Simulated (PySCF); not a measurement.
# CrCl₆ (-2): ligand-field states, part 2 of 2

PySCF 2.14.0. Atoms count from 0. Earlier steps stand in the parts before.

## 7. Ligand-field states: state-averaged CASSCF (bond length × 1.05) in water

What the job is given:

```
{"job": {"kind": "lf", "basis": {"metal": "x2c-TZVPall", "ligand": "x2c-SVPall"}, "nevpt": true, "solvent": "water", "reuse": true}, "charge": -2, "metal": "Cr", "open_shell": "d2"}
Cr     0.000000     0.000000     0.000000
Cl     0.000000     0.000000     2.373000
Cl     0.000000     0.000000    -2.373000
Cl     2.373000     0.000000     0.000000
Cl    -2.373000     0.000000     0.000000
Cl     0.000000     2.373000     0.000000
Cl    -0.000000    -2.373000     0.000000
```

With the program's defaults for keys left out, this is: state-averaged CASSCF of the metal d shell, SC-NEVPT2 on the averaged canonical orbitals, state-interaction spin-orbit coupling.

Output:

```text
basis functions 156, electrons 128, active (2e, 5o)
start from the orbitals of the previous structure
stage 1: DIIS on the effective Fock matrix, level shift 0.30
cycle   1  E = -3813.9787462093  dE = -3.814e+03  max|g| = 2.093e+00
cycle   2  E = -3814.4296132048  dE = -4.509e-01  max|g| = 1.960e-01
cycle   3  E = -3813.4024955236  dE =  1.027e+00  max|g| = 1.512e+00
cycle   4  E = -3811.5586710560  dE =  1.844e+00  max|g| = 2.137e+00
cycle   5  E = -3808.6983500199  dE =  2.860e+00  max|g| = 3.285e+00
cycle   6  E = -3806.3630752084  dE =  2.335e+00  max|g| = 3.783e+00
cycle   7  E = -3804.7868793567  dE =  1.576e+00  max|g| = 4.073e+00
cycle   8  E = -3802.6620130326  dE =  2.125e+00  max|g| = 3.803e+00
cycle   9  E = -3801.8752576192  dE =  7.868e-01  max|g| = 3.770e+00
cycle  10  E = -3803.0867611987  dE = -1.212e+00  max|g| = 3.406e+00
cycle  11  E = -3806.7050431851  dE = -3.618e+00  max|g| = 3.907e+00
cycle  12  E = -3808.3876083395  dE = -1.683e+00  max|g| = 3.821e+00
cycle  13  E = -3808.5158234908  dE = -1.282e-01  max|g| = 3.909e+00
cycle  14  E = -3809.0016752718  dE = -4.859e-01  max|g| = 3.743e+00
cycle  15  E = -3812.4888296857  dE = -3.487e+00  max|g| = 2.151e+00
stage 2: quasi-Newton rotations from the point of smallest gradient
cycle  17  E = -3814.4423630919  dE = -1.275e-02  max|g| = 1.611e-01
cycle  18  E = -3814.4537747521  dE = -1.141e-02  max|g| = 5.935e-02
cycle  19  E = -3814.4559714375  dE = -2.197e-03  max|g| = 4.823e-03
cycle  20  E = -3814.4560142336  dE = -4.280e-05  max|g| = 1.269e-03
cycle  21  E = -3814.4560164142  dE = -2.181e-06  max|g| = 3.657e-04
cycle  22  E = -3814.4560166164  dE = -2.022e-07  max|g| = 8.962e-05
cycle  23  E = -3814.4560166276  dE = -1.120e-08  max|g| = 1.924e-05
cycle  24  E = -3814.4560166296  dE = -2.006e-09  max|g| = 9.233e-06
converged average energy = -3814.4560166296

 mult deg   label        CASSCF/cm-1   NEVPT2/cm-1
   3   3   3T1g                0.0           0.0
   1   2   1Eg             15036.9       12534.6
   1   3   1T2g            14457.9       12617.8
   3   3   3T2g            13932.4       21622.1
   1   1   1A1g            30934.9       27655.7
   3   3   3T1g            25605.7       28863.2
   1   3   1T2g            27700.7       32359.1
   1   3   1T1g            30625.2       35224.7
   3   1   3A2g            32613.6       42336.7
   1   2   1Eg             44875.7       50025.8
   1   1   1A1g            61985.1       57682.1

spin-orbit levels / cm-1
      0.00  x2  3T1g 1.00
      5.09  x3  3T1g 1.00
    356.39  x3  3T1g 1.00
    529.05  x1  3T1g 1.00
  12720.71  x2  1Eg 1.00
  12794.36  x3  1T2g 1.00
  21669.79  x1  3T2g 1.00
  21743.79  x3  3T2g 1.00
  21875.31  x3  3T2g 1.00
  21877.47  x2  3T2g 1.00
  27807.62  x1  1A1g 0.96 3T1g 0.04
  28867.78  x1  3T1g 0.96 1A1g 0.04
  28943.78  x3  3T1g 1.00
  29149.82  x3  3T1g 1.00
  29158.25  x2  3T1g 1.00
  32549.47  x3  1T2g 1.00
  35413.59  x3  1T1g 1.00
  42530.85  x3  3A2g 1.00
  50216.09  x2  1Eg 1.00
  57875.68  x1  1A1g 1.00
```

It took 13 s on 1 thread of Arm Neoverse V1, shared host; peak memory 0.43 GiB.

Warnings kept with the result: strongly covalent, metal-shell active space is small for this complex.

Key values:

| quantity | value |
| --- | --- |
| spin-orbit constant ζ | 226 cm⁻¹ |

Powder susceptibility:

```csv
T (K),χT (cm³ K/mol),μ(eff)
2,0.062,0.70
20,0.161,1.14
100,0.365,1.71
300,0.771,2.48
```

## 8. Ligand-field states: state-averaged CASSCF (bond length × 1.09) in water

What the job is given:

```
{"job": {"kind": "lf", "basis": {"metal": "x2c-TZVPall", "ligand": "x2c-SVPall"}, "nevpt": true, "solvent": "water", "reuse": true}, "charge": -2, "metal": "Cr", "open_shell": "d2"}
Cr     0.000000     0.000000     0.000000
Cl     0.000000     0.000000     2.463400
Cl     0.000000     0.000000    -2.463400
Cl     2.463400     0.000000     0.000000
Cl    -2.463400     0.000000     0.000000
Cl     0.000000     2.463400     0.000000
Cl    -0.000000    -2.463400     0.000000
```

Method: state-averaged CASSCF of the metal d shell, SC-NEVPT2 on the averaged canonical orbitals, state-interaction spin-orbit coupling.

Output:

```text
basis functions 156, electrons 128, active (2e, 5o)
start from the orbitals of the previous structure
stage 1: DIIS on the effective Fock matrix, level shift 0.30
cycle   1  E = -3813.8750207548  dE = -3.814e+03  max|g| = 1.802e+00
cycle   2  E = -3814.4025397736  dE = -5.275e-01  max|g| = 2.047e-01
cycle   3  E = -3812.6922117802  dE =  1.710e+00  max|g| = 1.328e+00
cycle   4  E = -3813.7720469380  dE = -1.080e+00  max|g| = 1.257e+00
cycle   5  E = -3810.9019059988  dE =  2.870e+00  max|g| = 2.887e+00
cycle   6  E = -3807.8888610145  dE =  3.013e+00  max|g| = 4.108e+00
cycle   7  E = -3805.5131289007  dE =  2.376e+00  max|g| = 4.802e+00
cycle   8  E = -3803.6535932845  dE =  1.860e+00  max|g| = 4.442e+00
cycle   9  E = -3802.2810685126  dE =  1.373e+00  max|g| = 3.814e+00
cycle  10  E = -3801.0816401600  dE =  1.199e+00  max|g| = 4.165e+00
cycle  11  E = -3800.9759680724  dE =  1.057e-01  max|g| = 4.195e+00
cycle  12  E = -3801.0042854083  dE = -2.832e-02  max|g| = 4.195e+00
cycle  13  E = -3800.7349642369  dE =  2.693e-01  max|g| = 4.075e+00
cycle  14  E = -3801.4076468406  dE = -6.727e-01  max|g| = 4.097e+00
cycle  15  E = -3810.7771828804  dE = -9.370e+00  max|g| = 2.643e+00
stage 2: quasi-Newton rotations from the point of smallest gradient
cycle  17  E = -3814.4142624941  dE = -1.172e-02  max|g| = 2.338e-01
cycle  18  E = -3814.4387946556  dE = -2.453e-02  max|g| = 6.003e-02
cycle  19  E = -3814.4412295565  dE = -2.435e-03  max|g| = 6.115e-03
cycle  20  E = -3814.4413168659  dE = -8.731e-05  max|g| = 2.145e-03
cycle  21  E = -3814.4413225957  dE = -5.730e-06  max|g| = 6.095e-04
cycle  22  E = -3814.4413232017  dE = -6.060e-07  max|g| = 1.258e-04
cycle  23  E = -3814.4413232543  dE = -5.256e-08  max|g| = 5.095e-05
cycle  24  E = -3814.4413232649  dE = -1.065e-08  max|g| = 2.859e-05
cycle  25  E = -3814.4413232658  dE = -9.113e-10  max|g| = 8.138e-06
converged average energy = -3814.4413232658

 mult deg   label        CASSCF/cm-1   NEVPT2/cm-1
   3   3   3T1g                0.0           0.0
   1   2   1Eg             15340.3       12675.7
   1   3   1T2g            14625.7       12931.3
   3   3   3T2g            12040.6       20539.7
   3   3   3T1g            23790.4       27582.2
   1   1   1A1g            30815.5       27856.5
   1   3   1T2g            25961.9       31013.7
   1   3   1T1g            28659.5       33931.7
   3   1   3A2g            29500.4       39344.5
   1   2   1Eg             41603.9       46089.8
   1   1   1A1g            59269.3       52787.1

spin-orbit levels / cm-1
      0.00  x2  3T1g 1.00
      5.68  x3  3T1g 1.00
    361.38  x3  3T1g 1.00
    536.73  x1  3T1g 1.00
  12864.46  x2  1Eg 1.00
  13108.14  x3  1T2g 1.00
  20590.60  x1  3T2g 1.00
  20666.06  x3  3T2g 1.00
  20796.05  x3  3T2g 1.00
  20798.43  x2  3T2g 1.00
  27490.97  x1  3T1g 0.91 1A1g 0.09
  27663.29  x3  3T1g 1.00
  27875.56  x3  3T1g 1.00
  27882.39  x2  3T1g 1.00
  28103.30  x1  1A1g 0.91 3T1g 0.09
  31205.35  x3  1T2g 1.00
  34123.54  x3  1T1g 1.00
  39542.96  x3  3A2g 1.00
  46283.67  x2  1Eg 1.00
  52985.44  x1  1A1g 1.00
```

It took 14 s on 1 thread of Arm Neoverse V1, shared host; peak memory 0.43 GiB.

Warnings kept with the result: strongly covalent, metal-shell active space is small for this complex.

Key values:

```csv
quantity,value
spin-orbit constant ζ,228 cm⁻¹
```

Powder susceptibility:

```csv
T (K),χT (cm³ K/mol),μ(eff)
2,0.054,0.66
20,0.154,1.11
100,0.359,1.69
300,0.768,2.48
```

## 9. The runs side by side

From the NEVPT2 states (cm⁻¹; the spread is that of the fitted one-electron ligand-field levels):

```csv
step,setting,ground state,next state,orbital spread,Racah B,ζ,"μ(eff), 300 K"
2,as given,3T1g,1T2g at 12198,23922,743,223,2.49
3,bond length × 0.92,3T1g,1T2g at 11283,30992,708,211,2.52
4,bond length × 0.95,3T1g,1T2g at 11670,27902,725,216,2.51
5,bond length × 0.98,3T1g,1T2g at 12004,25352,737,220,2.50
6,bond length × 1.02,3T1g,1Eg at 12363,22680,747,224,2.49
7,bond length × 1.05,3T1g,1Eg at 12535,21132,752,226,2.48
8,bond length × 1.09,3T1g,1Eg at 12676,19545,757,228,2.48
```

## 10. Outcome

This closing draws on all 2 parts.

| quantity | value |
| --- | --- |
| spin-orbit constant ζ (step 2, state-averaged CASSCF in water) | 223 cm⁻¹ |
| ground multiplicity, μ(eff) at 300 K (step 2, 6 donors at 2.26 Å) | 3, 2.49 μB |
| ground multiplicity, μ(eff) at 300 K (step 3, 6 donors at 2.08 Å) | 3, 2.52 μB |
| ground multiplicity, μ(eff) at 300 K (step 4, 6 donors at 2.15 Å) | 3, 2.51 μB |
| ground multiplicity, μ(eff) at 300 K (step 5, 6 donors at 2.21 Å) | 3, 2.50 μB |
| ground multiplicity, μ(eff) at 300 K (step 6, 6 donors at 2.31 Å) | 3, 2.49 μB |
| ground multiplicity, μ(eff) at 300 K (step 7, 6 donors at 2.37 Å) | 3, 2.48 μB |
| ground multiplicity, μ(eff) at 300 K (step 8, 6 donors at 2.46 Å) | 3, 2.48 μB |

In words: In step 2, χT goes from 0.08 at 2 K to 0.78 cm³ K/mol at 300 K, as higher levels fill or mix in. The spread of the ligand-field levels runs from 19545 cm⁻¹ (bond length × 1.09) to 30992 cm⁻¹ (bond length × 0.92); μ(eff) at 300 K: 2.48 to 2.52 μB. The bonding is strongly covalent, and an active space of the metal's shell alone is small for it, so these values are rough.
